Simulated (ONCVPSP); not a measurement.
# Tungsten: generating and testing an ONCV potential

Aim: build the potential from the settings below, then test how well it stands in for the atom: other configurations, scattering, ghost states and the plane-wave cutoff that it needs.

The numbers are computed with ONCVPSP 4.0.1.1 (patched build) (PBEsol, scalar-relativistic, spin-unpolarised reference atom).

### 1 Settings

The settings as typed:

```json
{
  "element": "tungsten (W, Z = 74)",
  "type": "optimised norm-conserving Vanderbilt (ONCV)",
  "frozen core": "[Kr] 4d10 4f14",
  "valence charge": "14",
  "reference configuration": "5s2 5p6 5d4 6s1 6p1",
  "partial waves": "5s+6s: rc 1.85 bohr, ncon 4, nbas 9, qcut 6.1 1/bohr, 2 projectors; 5p+6p: rc 1.75 bohr, ncon 4, nbas 8, qcut 8.6 1/bohr, 2 projectors; 5d: rc 1.75 bohr, ncon 5, nbas 9, qcut 6.1 1/bohr, local",
  "local potential": "the d channel",
  "core correction": "Teter function, fcfact 1.75, rcfact 1.15"
}
```

### 2 The generation run

Contents of W.dat:

```
# ATOM AND REFERENCE CONFIGURATION
# atsym  z   nc   nv     iexc    psfile
  W 74.00   10    5  -116133      upf
#
#   n    l    f
    1    0    2.00
    2    0    2.00
    2    1    6.00
    3    0    2.00
    3    1    6.00
    3    2   10.00
    4    0    2.00
    4    1    6.00
    4    2   10.00
    4    3   14.00
    5    0    2.00
    5    1    6.00
    5    2    4.00
    6    0    1.00
    6    1    1.00
#
# PSEUDOPOTENTIAL AND OPTIMIZATION
# lmax
    2
#
#   l,   rc,      ep,       ncon, nbas, qcut
    0    1.85    0.00    4    9    6.10
    1    1.75    0.00    4    8    8.60
    2    1.75    0.00    5    9    6.10
#
# LOCAL POTENTIAL
# lloc, lpopt,  rc(5),   dvloc0
    2    5    1.75    0.00
#
# VANDERBILT-KLEINMAN-BYLANDER PROJECTORs
# l, nproj, debl
    0    2    2.60
    1    2    1.30
    2    0    2.60
#
# MODEL CORE CHARGE
# icmod, fcfact, rcfact
    3    1.75    1.15
#
# LOG DERIVATIVE ANALYSIS
# epsh1, epsh2, depsh
   -4.00    5.00    0.02
#
# OUTPUT GRID
# rlmax, drl
    6.00    0.01
#
# TEST CONFIGURATIONS
# ncnf
    4
# nvcnf
#   n    l    f
    5
    5    0    2.00
    5    1    6.00
    5    2    4.00
    6    0    2.00
    6    1    0.00
#
    5
    5    0    2.00
    5    1    6.00
    5    2    4.00
    6    0    1.00
    6    1    0.00
#
    5
    5    0    2.00
    5    1    6.00
    5    2    4.00
    6    0    0.00
    6    1    0.00
#
    5
    5    0    2.00
    5    1    6.00
    5    2    4.50
    6    0    1.50
    6    1    0.00
#
```

The run is started by

```bash
$ oncvpsp.x < W.dat > W.out
```

Output in W.out (without the consistency checks and plot data):

```text
ONCVPSP  (Optimized Norm-Conservinng Vanderbilt PSeudopotential)
scalar-relativistic version 4.0.1.1, modified

#   n    l    f        energy (Ha)
    1    0    2.00    -2.5531300E+03
    2    0    2.00    -4.4072224E+02
    2    1    6.00    -3.8545468E+02
    3    0    2.00    -1.0153833E+02
    3    1    6.00    -8.5175103E+01
    3    2   10.00    -6.6355056E+01
    4    0    2.00    -2.0982019E+01
    4    1    6.00    -1.5614677E+01
    4    2   10.00    -8.8151554E+00
    4    3   14.00    -1.2804681E+00
    5    0    2.00    -2.9663478E+00
    5    1    6.00    -1.6476228E+00
    5    2    4.00    -2.1787809E-01
    6    0    1.00    -2.4966778E-01
    6    1    1.00    -7.7814871E-02

Reference configufation results
  iterations    31
  all-electron total energy (Ha)   -1.61375997D+04

Begin loop to  construct optimized pseudo wave functions
and semi-local pseudopoentials for all angular momenta

Calculating optimized projector #   1

 for l=   0

    Fraction of norm inside rc  0.971782
    Optimizing pswf for qcut=   6.09 a_B^-1,  ecut=  18.54 Ha
    Residual kinetic energy error=  1.66D-05 Ha

    Energy error per electron        Cutoff
         Ha          eV             Ha
         0.01000     0.27211        8.10
         0.00100     0.02721       13.26
         0.00010     0.00272       16.25
         0.00001     0.00027       24.73

Calculating optimized projector #   2

 for l=   0

    Fraction of norm inside rc  0.091644
    Optimizing pswf for qcut=   6.09 a_B^-1,  ecut=  18.54 Ha
    Residual kinetic energy error=  3.06D-05 Ha

    Energy error per electron        Cutoff
         Ha          eV             Ha
         0.01000     0.27211        4.62
         0.00100     0.02721       13.14
         0.00010     0.00272       16.77
         0.00001     0.00027       29.09

Calculating optimized projector #   1

 for l=   1

    Fraction of norm inside rc  0.876451
    Optimizing pswf for qcut=   8.60 a_B^-1,  ecut=  36.97 Ha
    Residual kinetic energy error=  1.09D-07 Ha

    Energy error per electron        Cutoff
         Ha          eV             Ha
         0.01000     0.27211        9.74
         0.00100     0.02721       21.86
         0.00010     0.00272       27.10
         0.00001     0.00027       30.96

Calculating optimized projector #   2

 for l=   1

    Fraction of norm inside rc  0.026823
    Optimizing pswf for qcut=   8.60 a_B^-1,  ecut=  36.97 Ha
    Residual kinetic energy error=  4.69D-08 Ha

    Energy error per electron        Cutoff
         Ha          eV             Ha
         0.01000     0.27211        6.01
         0.00100     0.02721       13.04
         0.00010     0.00272       23.27
         0.00001     0.00027       28.72

Calculating optimized projector #   1

 for l=   2

    Fraction of norm inside rc  0.457445
    Optimizing pswf for qcut=   6.09 a_B^-1,  ecut=  18.55 Ha
    Residual kinetic energy error=  2.63D-05 Ha

    Energy error per electron        Cutoff
         Ha          eV             Ha
         0.01000     0.27211       10.75
         0.00100     0.02721       14.16
         0.00010     0.00272       16.96
         0.00001     0.00027       24.60

Construct Vanderbilt / Kleinmman-Bylander projectors

B matrix Hermiticity error, ll=   0
   1   2    3.7277E-04

  Orthonormal projector coefficients -6.9284E+00  1.9073E+00

B matrix Hermiticity error, ll=   1
   1   2    1.2216E-04

  Orthonormal projector coefficients  3.3056E+00 -9.7408E-02

Model core correction analysis
  based on d2Exc/dn_idn_j

d2excae - all-electron derivatives

   -2.766530D-02   -2.421432D-02   -1.084241D-02   -1.773824D-03
   -8.358588D-04
   -2.421434D-02   -2.433624D-02   -1.457631D-02   -2.974698D-03
   -9.444223D-04
   -1.084243D-02   -1.457625D-02   -1.869237D-02   -1.383447D-02
   -6.512876D-03
   -1.773765D-03   -2.974433D-03   -1.383185D-02   -2.530967D-02
   -1.871266D-02
   -8.358709D-04   -9.443781D-04   -6.509449D-03   -1.870514D-02
   -2.632894D-02

d2excps - pseudofunction derivatives with no core correction

   -5.099393D-02   -3.457128D-02   -1.331561D-02   -4.030879D-03
   -1.420497D-03
   -3.457212D-02   -3.229292D-02   -1.715250D-02   -3.759409D-03
   -1.331552D-03
   -1.331585D-02   -1.715259D-02   -1.982520D-02   -1.407247D-02
   -6.626624D-03
   -4.032309D-03   -3.759187D-03   -1.406983D-02   -2.555904D-02
   -1.874808D-02
   -1.420607D-03   -1.331539D-03   -6.623191D-03   -1.874059D-02
   -2.635171D-02

rms 2nd derivative error    5.870233E-03

rmatch, rhocmatch    0.9527    9.7243

Teter function model core charge with specified parameters

d2excps - pseudofunction derivatives with core correction

   -3.990077D-02   -3.044591D-02   -1.248371D-02   -2.958584D-03
   -1.190058D-03
   -3.044617D-02   -2.999980D-02   -1.665586D-02   -3.423548D-03
   -1.204558D-03
   -1.248386D-02   -1.665591D-02   -1.974152D-02   -1.400887D-02
   -6.596536D-03
   -2.958634D-03   -3.423286D-03   -1.400622D-02   -2.545007D-02
   -1.872915D-02
   -1.190108D-03   -1.204533D-03   -6.593104D-03   -1.872166D-02
   -2.634496D-02

rms 2nd derivative error    3.336354E-03

Pseudoatom total energy  -68.310486

Diagnostic tests using Vanderbilt-Kleinman-Bylander pseudopotentials
  1 or more projectors used as specified by nproj input data

   l    rcore       rmatch      e in        delta e   norm test  slope test

   0   1.8505973   1.9067855  -2.9663478  -0.0001033   1.0046679   1.0046265
   0   1.8505973   1.9067855  -0.2496678   0.0000301   1.0007280   1.0005197

   1   1.7535983   1.8068413  -1.6476228  -0.0000040   1.0001710   1.0001782
   1   1.7535983   1.8068413  -0.0778149   0.0000024   1.0000446   1.0000445

   2   1.7535983   1.8068413  -0.2178781   0.0000007   1.0000019   1.0000029

 Testing for bound ghosts
   n   l    E NL Schr. Eq   E Basis Diag.   E Cutoff

   1   0       -2.966451       -2.966451    102.63
       0                       -1.384995    102.63  WARNING - GHOST(-)
   2   0       -0.249638       -0.223340    102.63

   2   1       -1.647627       -1.647621     98.81
   3   1       -0.077813        0.042537     98.81

 Testing for highly-localized positive-energy ghosts
       l    <radius>/rc     E Basis Diag.   E Cutoff

Test configuration 0

   n   l     f        eae           eps        diff
   1   0  2.0000-2553.13002634
   2   0  2.0000 -440.72223811
   2   1  6.0000 -385.45468337
   3   0  2.0000 -101.53832944
   3   1  6.0000  -85.17510312
   3   2 10.0000  -66.35505602
   4   0  2.0000  -20.98201948
   4   1  6.0000  -15.61467738
   4   2 10.0000   -8.81515537
   4   3 14.0000   -1.28046812
   5   0  2.0000   -2.96634779   -2.96645112   -1.03D-04
   5   1  6.0000   -1.64762284   -1.64762685   -4.00D-06
   5   2  4.0000   -0.21787809   -0.21787734    7.46D-07
   6   0  1.0000   -0.24966778   -0.24963765    3.01D-05
   6   1  1.0000   -0.07781487   -0.07781250    2.37D-06

    Total energies and differences
      AE_ref= -1.61375997D+04  AE_tst= -1.61375997D+04  dif=  0.00D+00
      PS_ref= -6.83104861D+01  PS_tst= -6.83104861D+01  dif= -5.68D-14
      PSP excitation error=  5.68D-14

Test configuration 1

   n   l     f        eae           eps        diff
   1   0  2.0000-2553.07035594
   2   0  2.0000 -440.66351666
   2   1  6.0000 -385.39597653
   3   0  2.0000 -101.47934596
   3   1  6.0000  -85.11612531
   3   2 10.0000  -66.29615277
   4   0  2.0000  -20.92291347
   4   1  6.0000  -15.55559620
   4   2 10.0000   -8.75614341
   4   3 14.0000   -1.22148396
   5   0  2.0000   -2.90716324   -2.90534865    1.81D-03
   5   1  6.0000   -1.58836548   -1.58760480    7.61D-04
   5   2  4.0000   -0.16581476   -0.16571884    9.59D-05
   6   0  2.0000   -0.21116774   -0.21097777    1.90D-04

    Total energies and differences
      AE_ref= -1.61375997D+04  AE_tst= -1.61377668D+04  dif= -1.67D-01
      PS_ref= -6.83104861D+01  PS_tst= -6.84774772D+01  dif= -1.67D-01
      PSP excitation error= -5.57D-05

Test configuration 2

   n   l     f        eae           eps        diff
   1   0  2.0000-2553.34794314
   2   0  2.0000 -440.93914128
   2   1  6.0000 -385.67166444
   3   0  2.0000 -101.75520246
   3   1  6.0000  -85.39198435
   3   2 10.0000  -66.57187193
   4   0  2.0000  -21.19886373
   4   1  6.0000  -15.83150839
   4   2 10.0000   -9.03193799
   4   3 14.0000   -1.49722056
   5   0  2.0000   -3.18310347   -3.18337306   -2.70D-04
   5   1  6.0000   -1.86511545   -1.86517512   -5.97D-05
   5   2  4.0000   -0.43272265   -0.43275322   -3.06D-05
   6   0  1.0000   -0.44926419   -0.44926691   -2.72D-06

    Total energies and differences
      AE_ref= -1.61375997D+04  AE_tst= -1.61374388D+04  dif=  1.61D-01
      PS_ref= -6.83104861D+01  PS_tst= -6.81494747D+01  dif=  1.61D-01
      PSP excitation error= -6.76D-05

Test configuration 3

   n   l     f        eae           eps        diff
   1   0  2.0000-2553.66649533
   2   0  2.0000 -441.25502651
   2   1  6.0000 -385.98764635
   3   0  2.0000 -102.07105197
   3   1  6.0000  -85.70783942
   3   2 10.0000  -66.88758844
   4   0  2.0000  -21.51478328
   4   1  6.0000  -16.14738693
   4   2 10.0000   -9.34766730
   4   3 14.0000   -1.81273455
   5   0  2.0000   -3.49822522   -3.50080265   -2.58D-03
   5   1  6.0000   -2.18009576   -2.18091448   -8.19D-04
   5   2  4.0000   -0.73153378   -0.73154642   -1.26D-05

    Total energies and differences
      AE_ref= -1.61375997D+04  AE_tst= -1.61368620D+04  dif=  7.38D-01
      PS_ref= -6.83104861D+01  PS_tst= -6.75724025D+01  dif=  7.38D-01
      PSP excitation error= -3.24D-04

Test configuration 4

   n   l     f        eae           eps        diff
   1   0  2.0000-2553.03364814
   2   0  2.0000 -440.62499979
   2   1  6.0000 -385.35751539
   3   0  2.0000 -101.44133228
   3   1  6.0000  -85.07811236
   3   2 10.0000  -66.25796745
   4   0  2.0000  -20.88491632
   4   1  6.0000  -15.51753619
   4   2 10.0000   -8.71794348
   4   3 14.0000   -1.18334646
   5   0  2.0000   -2.86975995   -2.86859582    1.16D-03
   5   1  6.0000   -1.55359496   -1.55287920    7.16D-04
   5   2  4.5000   -0.14307120   -0.14293694    1.34D-04
   6   0  1.5000   -0.20016132   -0.20001359    1.48D-04

    Total energies and differences
      AE_ref= -1.61375997D+04  AE_tst= -1.61377412D+04  dif= -1.41D-01
      PS_ref= -6.83104861D+01  PS_tst= -6.84518318D+01  dif= -1.41D-01
      PSP excitation error= -1.05D-04
```

Wall time 5 s (1 thread of Neoverse-V2, shared host).

All-electron and pseudo partial waves u(r) = r·R(r), from the program's wave files:

| r (bohr) | 5p AE | 5p PS | 5s AE | 5s PS |
| --- | --- | --- | --- | --- |
| 0.093 | 0.1258 | 0.0150 | 0.0679 | 0.1432 |
| 0.185 | 0.2608 | 0.0590 | 0.3080 | 0.2833 |
| 0.278 | -0.2867 | 0.1319 | -0.3803 | 0.4214 |
| 0.370 | -0.5396 | 0.2294 | -0.6209 | 0.5519 |
| 0.463 | -0.3986 | 0.3488 | -0.3439 | 0.6743 |
| 0.555 | -0.0658 | 0.4802 | 0.1244 | 0.7822 |
| 0.648 | 0.2978 | 0.6165 | 0.5668 | 0.8740 |
| 0.740 | 0.6010 | 0.7439 | 0.8840 | 0.9434 |
| 0.833 | 0.8229 | 0.8544 | 1.0718 | 0.9884 |
| 0.925 | 0.9597 | 0.9370 | 1.1470 | 1.0061 |
| 1.018 | 1.0275 | 0.9880 | 1.1413 | 0.9967 |
| 1.110 | 1.0410 | 1.0049 | 1.0825 | 0.9624 |
| 1.203 | 1.0157 | 0.9905 | 0.9917 | 0.9060 |
| 1.295 | 0.9649 | 0.9506 | 0.8873 | 0.8333 |
| 1.388 | 0.8978 | 0.8912 | 0.7780 | 0.7484 |
| 1.480 | 0.8232 | 0.8209 | 0.6733 | 0.6590 |
| 1.573 | 0.7450 | 0.7444 | 0.5751 | 0.5688 |
| 1.665 | 0.6685 | 0.6683 | 0.4876 | 0.4846 |
| 1.758 | 0.5944 | 0.5943 | 0.4094 | 0.4075 |
| 1.850 | 0.5259 | 0.5258 | 0.3424 | 0.3408 |
| 1.943 | 0.4622 | 0.4622 | 0.2843 | 0.2830 |
| 2.035 | 0.4051 | 0.4050 | 0.2355 | 0.2344 |
| 2.128 | 0.3532 | 0.3531 | 0.1940 | 0.1931 |
| 2.220 | 0.3074 | 0.3074 | 0.1597 | 0.1589 |
| 2.313 | 0.2665 | 0.2665 | 0.1308 | 0.1301 |
| 2.405 | 0.2309 | 0.2308 | 0.1071 | 0.1066 |

Densities times 4π (e/bohr³); a dash where the program caps the true core:

| r (bohr) | pseudo valence | true core | model core |
| --- | --- | --- | --- |
| 0.093 | 5.185 | – | 16.63 |
| 0.278 | 6.271 | – | 13.87 |
| 0.463 | 8.151 | – | 9.577 |
| 0.648 | 9.919 | – | 5.401 |
| 0.833 | 10.34 | 22.82 | 2.422 |
| 1.018 | 8.969 | 6.275 | 0.8236 |
| 1.203 | 6.564 | 1.989 | 0.1933 |
| 1.388 | 4.228 | 0.7023 | 0.0248 |
| 1.573 | 2.547 | 0.2665 | 0.0005515 |
| 1.758 | 1.532 | 0.1063 | 0.0002911 |
| 1.943 | 0.9564 | 0.04399 | 0.0002172 |
| 2.128 | 0.6281 | 0.01873 | 9.473e-06 |
| 2.313 | 0.4335 | 0.008163 | 1.18e-05 |

### 3 Transferability, from the output's test configurations

Excitation and ionisation energies from 5s2 5p6 5d4 6s1 6p1, with the error of the potential.

```csv
valence configuration,charge,ΔE all-electron (eV),error AE − PS (meV)
5s2 5p6 5d4 6s2 6p0,0,-4.546,-1.5
5s2 5p6 5d4 6s1 6p0,+1,4.380,-1.8
5s2 5p6 5d4 6s0 6p0,+2,20.075,-8.8
5s2 5p6 5d4.5 6s1.5 6p0,0,-3.849,-2.9
```

### 4 Does it scatter like the atom?

Taken from the files of the generation run. The phase is arctan(r·R′/R) of the radial function R, unwrapped, with energies in Ha. A pole is an energy at which the radial function vanishes at the test radius. The pseudo phase is shifted by a multiple of π to meet the all-electron one at the reference energy. Levels narrower than the energy grid can be missing from the poles. The last column is the largest difference on the grid between −0.5 and +0.5 Ha.

```tsv
channel	radius (bohr)	reference (Ha)	poles AE	poles PS	window around the reference with phases within 0.05 rad (Ha)	largest difference near zero (rad)
s	1.87	-0.25	-2.73, 4.66	-2.75, -1.35	-1.0 to 0.4	0.046
p	1.77	-0.08	-0.96	-0.96	the whole range	0.000
d	1.77	-0.22	1.40	1.38	below 3.3	0.001
```

Phases (rad) along the scan:

| E (Ha) | s AE | s PS | d AE | d PS |
| --- | --- | --- | --- | --- |
| -3.98 | 1.160 | 4.271 | 1.293 | 1.292 |
| -3.50 | 0.814 | 3.887 | 1.263 | 1.262 |
| -3.02 | -1.270 | 1.871 | 1.223 | 1.221 |
| -2.54 | -1.655 | 1.471 | 1.163 | 1.162 |
| -2.06 | -1.772 | 1.330 | 1.068 | 1.066 |
| -1.58 | -1.861 | 1.118 | 0.889 | 0.886 |
| -1.10 | -1.964 | -1.896 | 0.477 | 0.474 |
| -0.62 | -2.121 | -2.109 | -0.392 | -0.394 |
| -0.14 | -2.423 | -2.423 | -1.052 | -1.052 |
| 0.34 | -3.060 | -3.013 | -1.327 | -1.328 |
| 0.82 | -3.813 | -3.708 | -1.466 | -1.468 |
| 1.30 | -4.209 | -4.111 | -1.555 | -1.558 |
| 1.78 | -4.396 | -4.312 | -1.624 | -1.630 |
| 2.26 | -4.501 | -4.426 | -1.688 | -1.700 |
| 2.74 | -4.569 | -4.499 | -1.760 | -1.781 |
| 3.22 | -4.617 | -4.549 | -1.855 | -1.900 |
| 3.70 | -4.654 | -4.587 | -2.013 | -2.128 |
| 4.18 | -4.685 | -4.616 | -2.353 | -2.718 |
| 4.66 | -4.712 | -4.639 | -3.165 | -3.733 |

### 5 Plane-wave cutoff and ghosts

Read off the output, the cutoffs (Ha) at which the residual kinetic energy of the hardest occupied pseudo-wave falls to 1 and 0.1 mHa per electron: 22 Ha and 27 Ha.

The program's own ghost test: GHOST(-) flagged for s at -37.7 eV; no localised positive-energy state flagged.

Cutoff (Ha) at which the first wave of each channel reaches a given error (Ha per electron):

| error | s | p | d |
| --- | --- | --- | --- |
| 1.0e-02 | 8.1 | 9.7 | 10.7 |
| 3.2e-03 | 11.3 | 18.3 | 12.6 |
| 1.0e-03 | 13.3 | 21.9 | 14.2 |
| 3.2e-04 | 14.9 | 24.8 | 15.7 |
| 1.0e-04 | 16.3 | 27.1 | 17.0 |
| 3.2e-05 | 17.6 | 29.2 | 18.7 |
| 1.0e-05 | 24.7 | 31.0 | 24.6 |

### 6 Summary of results

```
                                                quantity                              value
  cutoffs for 1 and 0.1 mHa per electron, occupied waves                    22 Ha and 27 Ha
                                            bound ghosts                     s at -37.69 eV
                                          GHOST(+) flags                 none at low energy
                            largest test error (AE − PS)  -8.8 meV, for 5s2 5p6 5d4 6s0 6p0
largest phase difference near zero energy, channels read                          0.046 rad
 rms error of d²Exc/dn², without and with the model core                  5.87 and 3.34 mHa
```

What this shows: A bound ghost (s) makes it unfit for use: electrons can fall into a state that the atom doesn't have. By total energies transferability is good: the largest error is 8.8 meV on 20.1 eV, for 5s2 5p6 5d4 6s0 6p0. Atomic tests can pass in spite of a ghost, since they solve only for the levels asked. The potential is of middling hardness: the looser tolerance needs 22 Ha. At the looser tolerance the 5p wave is the slowest; 5d needs 14 Ha. Of the channels read, s scatters worst near zero energy, by up to 0.05 rad. These are tests on the free atom; a crystal test is still owed.
